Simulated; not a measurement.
# LiMg2Ag: one candidate structure, part 2 of 3

Aim: relax LiMg2Ag from this start, layered alpha-NaFeO2 type (R-3m, No. 166), and see where it ends.

DFT PBE, scalar-relativistic, plane waves, PAW.

### Step 3. A loose first relaxation


input.yaml reads:

```yaml
crystal:
  lattice:
    - [1.8067741929, 1.0431415666, 6.35790129]
    - [-1.8067741929, 1.0431415666, 6.35790129]
    - [0.0, -2.0862831333, 6.35790129]
  atoms:
    - { symbol: Li, position: [0.0, 0.0, 0.0] }
    - { symbol: Mg, position: [0.222, 0.222, 0.222] }
    - { symbol: Mg, position: [0.778, 0.778, 0.778] }
    - { symbol: Ag, position: [0.5, 0.5, 0.5] }
basis:
  ecutwfc: 420
kpoints:
  mp_grid: { grid: [6, 6, 6] }
hamiltonian:
  xc: pbe
scf:
  occupations: { method: gaussian, width: 0.1 }
  lower_state_search: "off"
output:
  forces: true
  stress: true
  eigenvalues: true
relax:
  adjacent_minimum: "off"
  f_tol: 0.04
  max_steps: 70
  cell: { stress_tol: 0.4 }
```

Command:

```console
$ dft run input.yaml --threads 1 --pin off --max-ram 2560MiB --backend cpu --events-out ev --progress --plain --runs-dir out
```

Log:

```text
Warning: RAYON_NUM_THREADS=1 ignored (pool sized by the plan → 1); use --threads N
basis.fft_grid_basis auto: the FFT boxes are laid along the combinations [[1, 0, -1], [0, 1, -1], [0, 0, 1]] of the cell's own vectors, 3.614, 3.614 and 6.691 Å long. The dense box has 25×25×45 points. Along the cell's own vectors, as sized, it would have 45×45×45, 3.24 times as many. Of the 12 symmetry operations that the crystal satisfies within crystal.symmetry.tolerance (time reversal apart; of a slab, those that keep its plane) the dense box along the cell's own vectors carries 12, and the one as laid loses 8 of those. basis.fft_grid_basis: typed keeps the cell's own vectors: state it where this run's energies or levels are differenced outside the engine with another run's, or held beside a run that keeps those vectors.
Engine: dft, aarch64-unknown-linux-gnu
Pseudopotentials: kind: paw
Pseudopotential: Li, paw, valence charge 3, recommended cutoff 420 eV (normal), Li.paw
Pseudopotential: Mg, paw, valence charge 10, recommended cutoff 420 eV (normal), Mg.paw
Pseudopotential: Ag, paw, valence charge 19, recommended cutoff 420 eV (normal), Ag.paw
Functional definition: PBE
  parameter kappa = 0.804
  parameter beta = 0.06672455060314922
  exchange = pbe_x(kappa = kappa, mu = beta*pi^2/3)
  correlation = pbe_c(beta = beta)
Crystal: 4 atoms, lattice volume = 71.897 Å³
Basis set: ecut = 420 eV, 1407 PW (Γ), FFT grids on a1−a3, a2−a3, a3, exchange–correlation on 50×50×90 points (8 copies of the dense FFT grid, shifted against one another)
Bands: 26, of which v1, the nominal top of the filled ones, is band 21 counted from 1 (20 counted from 0)
Symmetry: 12 space group operations
Space group: R-3m (ITA 166), of the structure as read, at distance tolerance 4.2e-5 Å
k-points: 32 of 216
Non-local potential: Li, projectors of the file, l = 0: 3, l = 1: 2, l = 2: 1
Non-local potential: Mg, projectors of the file, l = 0: 3, l = 1: 2, l = 2: 1
Non-local potential: Ag, projectors of the file, l = 0: 3, l = 1: 2, l = 2: 2, l = 3: 1
PAW form: soft (Blöchl's): semilocal exchange-correlation on the pseudo side does not see the compensation charge
PAW one-centre angular grid: Li, 110 points (default); XC on 64 Gauss nodes
PAW one-centre angular grid: Mg, 110 points (default); XC on 64 Gauss nodes
PAW one-centre angular grid: Ag, 590 points (default); XC on 64 Gauss nodes
Initial density: superposition of atomic densities (neutral atoms: chi_scale 0, normalization atom), corrected by the library's trained network
Initial wavefunctions: pseudopotential atomic-orbital guess
Functional: x = pbe(κ = 0.804, μ = 0.2195149727645171), c = pbe(β = 0.06672455060314922)
SCF iter   1: F=—  HF=-11640.111358 eV  |F-HF|=—  |Δ(HF+E_count)|=         —  Δρ=2.71e-3  dr2=2.74e-2  ethr=1.77e-3  ⟨swp⟩=5.8  Hψ=3428  notcnv=0
preconditioner: auto → Kerker (q_TF=auto, 2.494 Å⁻¹)  [metal: Δε(μ)=0.024 eV  Ē_g=8.786 eV  σ=0.100 eV  W_gap=0.13  n_scr=22 (ndim 8)  ℏωp=17.5 eV  f_vac=0.000  D(μ)=0.77/eV (n_scr^D=2)]
SCF iter   2: F=—  HF=-11640.109937 eV  |F-HF|=—  |Δ(HF+E_count)|=   1.42e-3  Δρ=1.96e-3  dr2=1.66e-2  ethr=6.52e-5  ⟨swp⟩=1.8  Hψ=1142  notcnv=0
SCF iter   3: F=—  HF=-11640.106161 eV  |F-HF|=—  |Δ(HF+E_count)|=   3.78e-3  Δρ=1.21e-3  dr2=3.27e-3  ethr=3.96e-5  ⟨swp⟩=1.8  Hψ=849  notcnv=0  defer=3
SCF iter   4: F=—  HF=-11640.105222 eV  |F-HF|=—  |Δ(HF+E_count)|=   9.39e-4  Δρ=4.09e-4  dr2=1.79e-4  ethr=7.78e-6  ⟨swp⟩=2.0  Hψ=1035  notcnv=0  defer=3
SCF iter   5: F=—  HF=-11640.105167 eV  |F-HF|=—  |Δ(HF+E_count)|=   5.40e-5  Δρ=1.33e-4  dr2=1.90e-5  ethr=4.25e-7  ⟨swp⟩=2.2  Hψ=1104  notcnv=0  defer=3
SCF iter   6: F=—  HF=-11640.105132 eV  |F-HF|=—  |Δ(HF+E_count)|=   3.56e-5  Δρ=2.80e-5  dr2=1.00e-6  ethr=4.53e-8  ⟨swp⟩=2.0  Hψ=1055  notcnv=0  defer=4
SCF iter   7: F=—  HF=-11640.105132 eV  |F-HF|=—  |Δ(HF+E_count)|=   1.76e-7  Δρ=9.97e-6  dr2=1.19e-7  ethr=2.39e-9  ⟨swp⟩=2.5  Hψ=1165  notcnv=0  defer=4
SCF iter   8: F=-11640.105132 eV  HF=-11640.105132 eV  |F-HF|=3.71e-10  |Δ(HF+E_count)|=   3.11e-8  Δρ=1.58e-6  dr2=2.23e-9  ethr=2.38e-10  ⟨swp⟩=7.5  Hψ=3177  notcnv=0
SCF 1 converged in 8 iterations: F = -11640.105132 eV  dr2 = 2.23e-9
relax step   1: F+E_penalty+E_count = -11640.10513167 eV  Δ(F+E_penalty+E_count) = +0.000e0 eV  max|allowed force component| = 3.724e0 eV/Å  Δτ_max = 0.0000 Å  P = +26.136 GPa  Ω = 71.897 Å³  (8 SCF iters, dr2 threshold 1.00e-7 eV, accepted)
Crystal: 4 atoms, lattice volume = 82.528 Å³
Basis set: ecut = 420 eV, 1643 PW (Γ), FFT grids on a1−a3, a2−a3, a3, exchange–correlation on 50×50×90 points (8 copies of the dense FFT grid, shifted against one another)
Initial density: handed on by an earlier stage of this run
Initial wavefunctions: those handed on with the density
iter 1 solved again at ethr=5.94e-4 eV; its pass at ethr=3.10e-3 eV (dr2=2.50e-1 eV) is discarded
SCF iter   1: F=—  HF=-11642.022845 eV  |F-HF|=—  |Δ(HF+E_count)|=         —  Δρ=1.50e-2  dr2=2.54e-1  ethr=5.94e-4  ⟨swp⟩=1.0  Hψ=4877  notcnv=0
preconditioner: auto → Kerker (q_TF=auto, 2.438 Å⁻¹)  [metal: Δε(μ)=0.027 eV  Ē_g=8.055 eV  σ=0.100 eV  W_gap=0.15  n_scr=22 (ndim 8)  ℏωp=16.3 eV  f_vac=0.000  D(μ)=0.84/eV (n_scr^D=2)]
SCF iter   2: F=—  HF=-11641.956742 eV  |F-HF|=—  |Δ(HF+E_count)|=   6.61e-2  Δρ=6.39e-3  dr2=3.22e-2  ethr=5.94e-4  ⟨swp⟩=2.0  Hψ=1248  notcnv=0
SCF iter   3: F=—  HF=-11641.947919 eV  |F-HF|=—  |Δ(HF+E_count)|=   8.82e-3  Δρ=2.67e-3  dr2=6.80e-3  ethr=7.66e-5  ⟨swp⟩=1.0  Hψ=1089  notcnv=0
SCF iter   4: F=—  HF=-11641.946334 eV  |F-HF|=—  |Δ(HF+E_count)|=   1.59e-3  Δρ=5.34e-4  dr2=3.32e-4  ethr=1.62e-5  ⟨swp⟩=2.1  Hψ=1096  notcnv=0
SCF iter   5: F=—  HF=-11641.946331 eV  |F-HF|=—  |Δ(HF+E_count)|=   3.17e-6  Δρ=2.15e-4  dr2=6.63e-5  ethr=7.90e-7  ⟨swp⟩=2.0  Hψ=1215  notcnv=0
SCF iter   6: F=—  HF=-11641.946318 eV  |F-HF|=—  |Δ(HF+E_count)|=   1.22e-5  Δρ=4.90e-5  dr2=4.96e-6  ethr=1.58e-7  ⟨swp⟩=2.1  Hψ=1074  notcnv=0
SCF iter   7: F=—  HF=-11641.946317 eV  |F-HF|=—  |Δ(HF+E_count)|=   1.37e-6  Δρ=2.97e-5  dr2=1.12e-6  ethr=1.18e-8  ⟨swp⟩=2.0  Hψ=1419  notcnv=0
SCF iter   8: F=-11641.946317 eV  HF=-11641.946317 eV  |F-HF|=3.61e-8  |Δ(HF+E_count)|=   2.67e-7  Δρ=8.04e-6  dr2=6.83e-8  ethr=9.52e-10  ⟨swp⟩=8.4  Hψ=3521  notcnv=0
SCF 2 converged in 8 iterations: F = -11641.946317 eV  dr2 = 6.83e-8
relax step   2: F+E_penalty+E_count = -11641.94631672 eV  Δ(F+E_penalty+E_count) = -1.841e0 eV  max|allowed force component| = 1.256e0 eV/Å  Δτ_max = 0.1578 Å  P = +8.367 GPa  Ω = 82.528 Å³  energy of the carried Pulay correction = -1.420e-3 eV  (8 SCF iters, dr2 threshold 4.00e-7 eV, accepted)
Crystal: 4 atoms, lattice volume = 88.952 Å³
Basis set: ecut = 420 eV, 1733 PW (Γ), FFT grids on a1−a3, a2−a3, a3, exchange–correlation on 50×50×90 points (8 copies of the dense FFT grid, shifted against one another)
iter 1 solved again at ethr=1.92e-4 eV; its pass at ethr=3.10e-3 eV (dr2=8.07e-2 eV) is discarded
SCF iter   1: F=—  HF=-11642.338851 eV  |F-HF|=—  |Δ(HF+E_count)|=         —  Δρ=8.75e-3  dr2=8.23e-2  ethr=1.92e-4  ⟨swp⟩=1.0  Hψ=4383  notcnv=0
preconditioner: auto → Resta (q_TF=auto, 2.408 Å⁻¹)  ε∞=5.6  [insulator: Δε(μ)=0.133 eV  Ē_g=7.379 eV  σ=0.100 eV  W_gap=0.65  n_scr=22 (ndim 8)  ℏωp=15.7 eV  f_vac=0.000  D(μ)=1.32/eV (n_scr^D=2)  ε∞_Penn≈5.6]
SCF iter   2: F=—  HF=-11642.316372 eV  |F-HF|=—  |Δ(HF+E_count)|=   2.25e-2  Δρ=3.56e-3  dr2=6.84e-3  ethr=1.92e-4  ⟨swp⟩=2.0  Hψ=1202  notcnv=0
SCF iter   3: F=—  HF=-11642.314743 eV  |F-HF|=—  |Δ(HF+E_count)|=   1.63e-3  Δρ=1.65e-3  dr2=1.76e-3  ethr=1.63e-5  ⟨swp⟩=2.0  Hψ=1605  notcnv=0
SCF iter   4: F=—  HF=-11642.314385 eV  |F-HF|=—  |Δ(HF+E_count)|=   3.59e-4  Δρ=1.81e-4  dr2=2.05e-5  ethr=4.18e-6  ⟨swp⟩=2.1  Hψ=1283  notcnv=0
SCF iter   5: F=—  HF=-11642.314406 eV  |F-HF|=—  |Δ(HF+E_count)|=   2.16e-5  Δρ=3.30e-5  dr2=1.25e-6  ethr=4.88e-8  ⟨swp⟩=2.0  Hψ=1451  notcnv=0
SCF iter   6: F=-11642.314406 eV  HF=-11642.314406 eV  |F-HF|=5.48e-8  |Δ(HF+E_count)|=   2.00e-7  Δρ=1.14e-5  dr2=1.48e-7  ethr=9.52e-10  ⟨swp⟩=7.1  Hψ=3909  notcnv=0
SCF 3 converged in 6 iterations: F = -11642.314406 eV  dr2 = 1.48e-7
relax step   3: F+E_penalty+E_count = -11642.31440642 eV  Δ(F+E_penalty+E_count) = -3.681e-1 eV  max|allowed force component| = 4.843e-1 eV/Å  Δτ_max = 0.0918 Å  P = +2.676 GPa  Ω = 88.952 Å³  energy of the carried Pulay correction = -2.188e-3 eV  (6 SCF iters, dr2 threshold 4.00e-7 eV, accepted)
[... from here on, the SCF cycles and remarks between the steps are left out ...]
relax step   4: F+E_penalty+E_count = -11642.40290766 eV  Δ(F+E_penalty+E_count) = -8.850e-2 eV  max|allowed force component| = 6.990e-2 eV/Å  Δτ_max = 0.1050 Å  P = +0.289 GPa  Ω = 90.909 Å³  energy of the carried Pulay correction = -2.410e-3 eV  (7 SCF iters, dr2 threshold 4.00e-7 eV, accepted)
relax step   5: F+E_penalty+E_count = -11642.42761095 eV  Δ(F+E_penalty+E_count) = -2.470e-2 eV  max|allowed force component| = 2.221e-1 eV/Å  Δτ_max = 0.0693 Å  P = -1.007 GPa  Ω = 91.358 Å³  energy of the carried Pulay correction = -2.460e-3 eV  (7 SCF iters, dr2 threshold 4.00e-7 eV, accepted)
relax step   6: F+E_penalty+E_count = -11642.44197755 eV  Δ(F+E_penalty+E_count) = -1.437e-2 eV  max|allowed force component| = 1.412e-1 eV/Å  Δτ_max = 0.0250 Å  P = -0.897 GPa  Ω = 91.506 Å³  energy of the carried Pulay correction = -2.477e-3 eV  (6 SCF iters, dr2 threshold 4.00e-7 eV, accepted)
relax step   7: F+E_penalty+E_count = -11642.47790420 eV  Δ(F+E_penalty+E_count) = -3.593e-2 eV  max|allowed force component| = 7.753e-2 eV/Å  Δτ_max = 0.0460 Å  P = -0.435 GPa  Ω = 89.812 Å³  energy of the carried Pulay correction = -2.286e-3 eV  (6 SCF iters, dr2 threshold 4.00e-7 eV, accepted)
relax step   8: F+E_penalty+E_count = -11642.48561660 eV  Δ(F+E_penalty+E_count) = -7.712e-3 eV  max|allowed force component| = 6.029e-2 eV/Å  Δτ_max = 0.0299 Å  P = +0.175 GPa  Ω = 87.400 Å³  energy of the carried Pulay correction = -2.008e-3 eV  (6 SCF iters, dr2 threshold 4.00e-7 eV, accepted)
relax step   9: F+E_penalty+E_count = -11642.49430623 eV  Δ(F+E_penalty+E_count) = -8.690e-3 eV  max|allowed force component| = 6.855e-2 eV/Å  Δτ_max = 0.0391 Å  P = -0.030 GPa  Ω = 84.976 Å³  energy of the carried Pulay correction = -1.720e-3 eV  (7 SCF iters, dr2 threshold 4.00e-7 eV, accepted)
relax step  10: F+E_penalty+E_count = -11642.56432692 eV  Δ(F+E_penalty+E_count) = -7.002e-2 eV  max|allowed force component| = 1.684e-1 eV/Å  Δτ_max = 0.1239 Å  P = -0.094 GPa  Ω = 78.515 Å³  energy of the carried Pulay correction = -9.074e-4 eV  (7 SCF iters, dr2 threshold 2.94e-7 eV, accepted)
relax step  11: F+E_penalty+E_count = -11642.63376519 eV  Δ(F+E_penalty+E_count) = -6.944e-2 eV  max|allowed force component| = 1.248e-1 eV/Å  Δτ_max = 0.0109 Å  P = +0.039 GPa  Ω = 74.238 Å³  energy of the carried Pulay correction = -3.304e-4 eV  (7 SCF iters, dr2 threshold 4.00e-7 eV, accepted)
relax step  12: F+E_penalty+E_count = -11642.41373273 eV  Δ(F+E_penalty+E_count) = +2.200e-1 eV  max|allowed force component| = 9.404e-1 eV/Å  Δτ_max = 0.1930 Å  P = -0.104 GPa  Ω = 78.401 Å³  energy of the carried Pulay correction = -8.925e-4 eV  (9 SCF iters, dr2 threshold 4.00e-7 eV, rejected (line search))
relax step  13: F+E_penalty+E_count = -11642.63845157 eV  Δ(F+E_penalty+E_count) = -4.686e-3 eV  max|allowed force component| = 1.302e-2 eV/Å  Δτ_max = 0.0185 Å  P = -0.123 GPa  Ω = 74.214 Å³  energy of the carried Pulay correction = -3.270e-4 eV  (10 SCF iters, accepted)
relax step  14: F+E_penalty+E_count = -11642.86598455 eV  Δ(F+E_penalty+E_count) = -2.275e-1 eV  max|allowed force component| = 1.859e-2 eV/Å  Δτ_max = 0.0000 Å  P = +3.456 GPa  Ω = 74.214 Å³  stress off target by 9.83e0 GPa  SCF on the basis re-selected at this cell (its energy is not comparable with the rows above)  (7 SCF iters)
relax step  15: F+E_penalty+E_count = -11642.94295019 eV  Δ(F+E_penalty+E_count) = -7.697e-2 eV  max|allowed force component| = 4.564e-2 eV/Å  Δτ_max = 0.0045 Å  P = +2.659 GPa  Ω = 75.182 Å³  energy of the carried Pulay correction = -1.285e-4 eV  (6 SCF iters, dr2 threshold 4.00e-7 eV, accepted)
relax step  16: F+E_penalty+E_count = -11643.03366575 eV  Δ(F+E_penalty+E_count) = -9.072e-2 eV  max|allowed force component| = 3.322e-2 eV/Å  Δτ_max = 0.0141 Å  P = +1.955 GPa  Ω = 76.231 Å³  energy of the carried Pulay correction = -2.829e-4 eV  (6 SCF iters, dr2 threshold 4.00e-7 eV, accepted)
relax step  17: F+E_penalty+E_count = -11643.11444231 eV  Δ(F+E_penalty+E_count) = -8.078e-2 eV  max|allowed force component| = 1.727e-2 eV/Å  Δτ_max = 0.0243 Å  P = +0.723 GPa  Ω = 78.550 Å³  energy of the carried Pulay correction = -6.282e-4 eV  (7 SCF iters, dr2 threshold 4.00e-7 eV, accepted)
relax step  18: F+E_penalty+E_count = -11643.19303500 eV  Δ(F+E_penalty+E_count) = -7.859e-2 eV  max|allowed force component| = 2.540e-2 eV/Å  Δτ_max = 0.0131 Å  P = +0.870 GPa  Ω = 78.035 Å³  energy of the carried Pulay correction = -5.941e-4 eV  (6 SCF iters, dr2 threshold 4.00e-7 eV, accepted)
relax step  19: F+E_penalty+E_count = -11643.20808219 eV  Δ(F+E_penalty+E_count) = -1.505e-2 eV  max|allowed force component| = 1.192e-2 eV/Å  Δτ_max = 0.0045 Å  P = +0.682 GPa  Ω = 78.396 Å³  energy of the carried Pulay correction = -6.822e-4 eV  (6 SCF iters, dr2 threshold 4.00e-7 eV, accepted)
relax step  20: F+E_penalty+E_count = -11643.21396069 eV  Δ(F+E_penalty+E_count) = -5.878e-3 eV  max|allowed force component| = 6.769e-3 eV/Å  Δτ_max = 0.0073 Å  P = -0.088 GPa  Ω = 79.902 Å³  energy of the carried Pulay correction = -8.987e-4 eV  (5 SCF iters, dr2 threshold 4.00e-7 eV, accepted)
Basis set: ecut = 420 eV, 1557 PW (Γ), FFT grids on a1−a3, a2−a3, a3, exchange–correlation on 48×48×144 points (8 copies of the dense FFT grid, shifted against one another)
iter 1 solved again at ethr=3.43e-8 eV; its pass at ethr=3.10e-3 eV (dr2=1.44e-5 eV) is discarded
SCF iter   1: F=—  HF=-11643.218042 eV  |F-HF|=—  |Δ(HF+E_count)|=         —  Δρ=4.65e-4  dr2=1.15e-5  ethr=3.43e-8  ⟨swp⟩=3.5  Hψ=5395  notcnv=0
preconditioner: auto → Resta (q_TF=auto, 2.451 Å⁻¹)  ε∞=5.9  [insulator: Δε(μ)=0.136 eV  Ē_g=7.490 eV  σ=0.100 eV  W_gap=0.63  n_scr=18 (ndim 8)  ℏωp=16.6 eV  f_vac=0.000  D(μ)=0.90/eV (n_scr^D=4)  ε∞_Penn≈5.9]
SCF iter   2: F=—  HF=-11643.218418 eV  |F-HF|=—  |Δ(HF+E_count)|=   3.77e-4  Δρ=2.37e-4  dr2=3.45e-6  ethr=2.73e-8  ⟨swp⟩=2.0  Hψ=1414  notcnv=0
SCF iter   3: F=—  HF=-11643.218517 eV  |F-HF|=—  |Δ(HF+E_count)|=   9.88e-5  Δρ=7.11e-5  dr2=5.94e-7  ethr=8.21e-9  ⟨swp⟩=2.0  Hψ=1319  notcnv=0
SCF iter   4: F=—  HF=-11643.218527 eV  |F-HF|=—  |Δ(HF+E_count)|=   1.02e-5  Δρ=7.09e-6  dr2=1.33e-8  ethr=1.41e-9  ⟨swp⟩=2.0  Hψ=1318  notcnv=0
SCF iter   5: F=-11643.218527 eV  HF=-11643.218527 eV  |F-HF|=1.83e-9  |Δ(HF+E_count)|=   3.98e-8  Δρ=1.92e-6  dr2=2.42e-9  ethr=6.10e-12  ⟨swp⟩=4.8  Hψ=2752  notcnv=0
SCF 21 converged in 5 iterations: F = -11643.218527 eV  dr2 = 2.42e-9
relax step  21: F+E_penalty+E_count = -11643.21852747 eV  Δ(F+E_penalty+E_count) = -4.567e-3 eV  max|allowed force component| = 6.228e-3 eV/Å  Δτ_max = 0.0000 Å  P = +0.026 GPa  Ω = 79.902 Å³  stress off target by 2.70e-1 GPa  SCF on the basis re-selected at this cell (its energy is not comparable with the rows above)  (5 SCF iters)
basis re-selected at this cell: Δ(F+E_penalty+E_count) = -4.567e-3 eV, ΔP = +0.114 GPa vs the last step (what re-selecting the basis moved, of the pressure what is left beyond the Pulay correction that the steps carried, after the strain that the cell walked since its last selection, with what the two solves' SCF thresholds leave and, on support functions, any second-order correction that the steps lacked; it is no measure of the basis error at this ecutwfc). The dense FFT grid was sized anew with the basis: this SCF ran on 24×24×72 points, the steps before it on 24×24×60, so part of this shift can come from that change (see relax.cell in the input reference). This SCF's stress stands 2.70e-1 GPa from its target on what of the cell is left free (relax.cell.stress_tol is 4.00e-1 GPa) and its largest allowed force component is 6.23e-3 eV/Å (relax.f_tol is 4.00e-2 eV/Å): within both
SCF converged after 5 iterations
Free energy (F): -11643.218527 eV
Harris-Foulkes:  -11643.218527 eV  (|F-HF|=1.83e-9)
Internal energy: -11643.214048 eV  (E = F + TS)
E sigma→0 (E₀):  -11643.216288 eV
Entropy (-TS):   -0.004479 eV (-1.120 meV/atom)
Fermi energy:    7.402571 eV
--- Per-component energies (eV) ---
  E_band       = -1184.723617
  E_kinetic    = 698.113622
  E_local      = -8859.446634  (includes V_loc(G=0)·N_el)
  E_nonlocal   = 237.301873
  E_hartree    = 3770.151133
  E_xc         = -252.332719
  E_vxc        = -321.899389  (∫ρ·V_xc dr)
  E_paw        = -4507.110366  (= ΣΔE_a)
  E_vpaw       = -479.094435  (= ΣTr[D̂ρ^β])
  E_aug_tail   = 0.000315  (compensation charges beyond the density's cutoff)
  E_ewald      = -2729.891272
  E_smearing   = -0.004479  (= −TS)
  E_closure    = -0.000000  (closes the sum)
  Σ components = -11643.218527   (vs F -11643.218527, Δ=0.00e0)
--- Forces (eV/Å), atoms counted from 1 ---
  atom   1  Li     0.00000000    -0.00000000    -0.00000000
  atom   2  Mg     0.00000000    -0.00000000     0.00622847
  atom   3  Mg    -0.00000000     0.00000000    -0.00622847
  atom   4  Ag    -0.00000000     0.00000000    -0.00000000
  max |Σ_I F_I| component: 2.31e-18 eV/Å
--- Stress (GPa, compression-positive) ---
       -0.095337      -0.000000       0.000000
       -0.000000      -0.095337      -0.000000
        0.000000      -0.000000       0.269618
  P = ⅓ Tr σ = 0.0263 GPa (0.263 kbar)
--- Band table (eV; the first three rows and the last of 32) ---
  k-point 0: bands = ["-85.0321", "-68.6185", "-68.6185", "-48.5655", "-48.4337", "-48.4337", "-39.0279", "-35.3614", "-35.3612", "-35.3584", "-35.3584", "-35.3583", "-35.3583", "0.2162", "1.5944", "1.7625", "2.5342", "2.5342", "3.1124", "3.1124", "3.4979", "6.3812", "8.4201", "13.6760", "15.8696", "19.3436"]
  k-point 1: bands = ["-85.0310", "-68.6177", "-68.6177", "-48.5638", "-48.4485", "-48.4375", "-39.0250", "-35.3678", "-35.3678", "-35.3607", "-35.3607", "-35.3602", "-35.3600", "0.8254", "1.8619", "1.9808", "2.4362", "2.8081", "3.0552", "3.1635", "3.9537", "7.0601", "8.8540", "14.0436", "15.3916", "15.7461"]
  k-point 2: bands = ["-85.0287", "-68.6160", "-68.6160", "-48.5604", "-48.4780", "-48.4452", "-39.0191", "-35.3867", "-35.3867", "-35.3654", "-35.3653", "-35.3577", "-35.3577", "1.6598", "1.9000", "2.1912", "2.9327", "3.3711", "3.4230", "4.4491", "5.5173", "8.4791", "10.0449", "10.4676", "11.5487", "13.0057"]
  k-point 31: bands = ["-85.0321", "-68.6185", "-68.6185", "-48.5655", "-48.4337", "-48.4337", "-39.0279", "-35.3614", "-35.3612", "-35.3584", "-35.3584", "-35.3583", "-35.3583", "0.2543", "1.5312", "1.6250", "2.5342", "2.5342", "3.1124", "3.1124", "4.3342", "5.0351", "10.7219", "10.8720", "18.7491", "19.5348"]
--- Relaxed structure (19 steps of the walk, 18 accepted, 2 SCFs on fresh bases) ---
  F+E_penalty+E_count = -11643.21852747 eV   max|allowed force component| = 6.228e-3 eV/Å   (the final SCF, on the basis selected at the relaxed cell)
  cell:  # Å, volume = 79.9019 Å³
    - [1.5345838102759795, 0.8859923759312014, 9.794564426118736]
    - [-1.5345838102759795, 0.8859923759312014, 9.794564426118736]
    - [-1.3651437026253558e-33, -1.7719847519394327, 9.79456442611177]
  atoms:
    - { symbol: Li, position: [2.2737108221938506e-20, 2.2737108221939598e-20, 2.273710820759326e-20] }
    - { symbol: Mg, position: [0.24665637052574238, 0.24665637052574238, 0.24665637052574244] }
    - { symbol: Mg, position: [0.7533436294742579, 0.7533436294742579, 0.753343629474258] }
    - { symbol: Ag, position: [0.5, 0.5, 0.5000000000000001] }
```

Run time: 72 s. Hardware: 1 thread of Arm Neoverse V1, shared host; peak memory 0.38 GiB.

Relaxation path:

```csv
step,energy from step 1 (eV/cell),largest force component (eV/Å),pressure (GPa),volume (Å³)
1,0.0000,3.7237,26.14,71.90
2,-1.8412,1.2560,8.37,82.53
3,-2.2093,0.4843,2.68,88.95
4,-2.2978,0.0699,0.29,90.91
5,-2.3225,0.2221,-1.01,91.36
6,-2.3368,0.1412,-0.90,91.51
7,-2.3728,0.0775,-0.43,89.81
8,-2.3805,0.0603,0.18,87.40
9,-2.3892,0.0686,-0.03,84.98
10,-2.4592,0.1684,-0.09,78.51
11,-2.5286,0.1248,0.04,74.24
12,-2.3086,0.9404,-0.10,78.40
13,-2.5333,0.0130,-0.12,74.21
14,-2.7609,0.0186,3.46,74.21
15,-2.8378,0.0456,2.66,75.18
16,-2.9285,0.0332,1.95,76.23
17,-3.0093,0.0173,0.72,78.55
18,-3.0879,0.0254,0.87,78.04
19,-3.1029,0.0119,0.68,78.40
20,-3.1088,0.0068,-0.09,79.90
21,-3.1134,0.0062,0.03,79.90
```

Step 1 is the start. Steps 14, 21 each repeat the geometry before them on a plane-wave basis chosen anew, so the energy can jump there without any move. Step 12 was tried and not accepted.

Lengths and angles in the start's conventional setting:

|  | before | after | change |
| --- | --- | --- | --- |
| a (Å) | 3.614 | 3.069 | -15.1 % |
| b (Å) | 3.614 | 3.069 | -15.1 % |
| c (Å) | 19.074 | 29.384 | +54.1 % |
| volume (Å³/atom) | 17.97 | 19.98 | +11.1 % |
| shortest distance (Å) | 2.338 | 2.944 | +25.9 % |
| space group (0.01 Å) | R-3m | R-3m | same |

Forces and stress were held to the start's 12 operations: a distortion of lower symmetry was not tested.

(Part 2 of 3 ends here.)
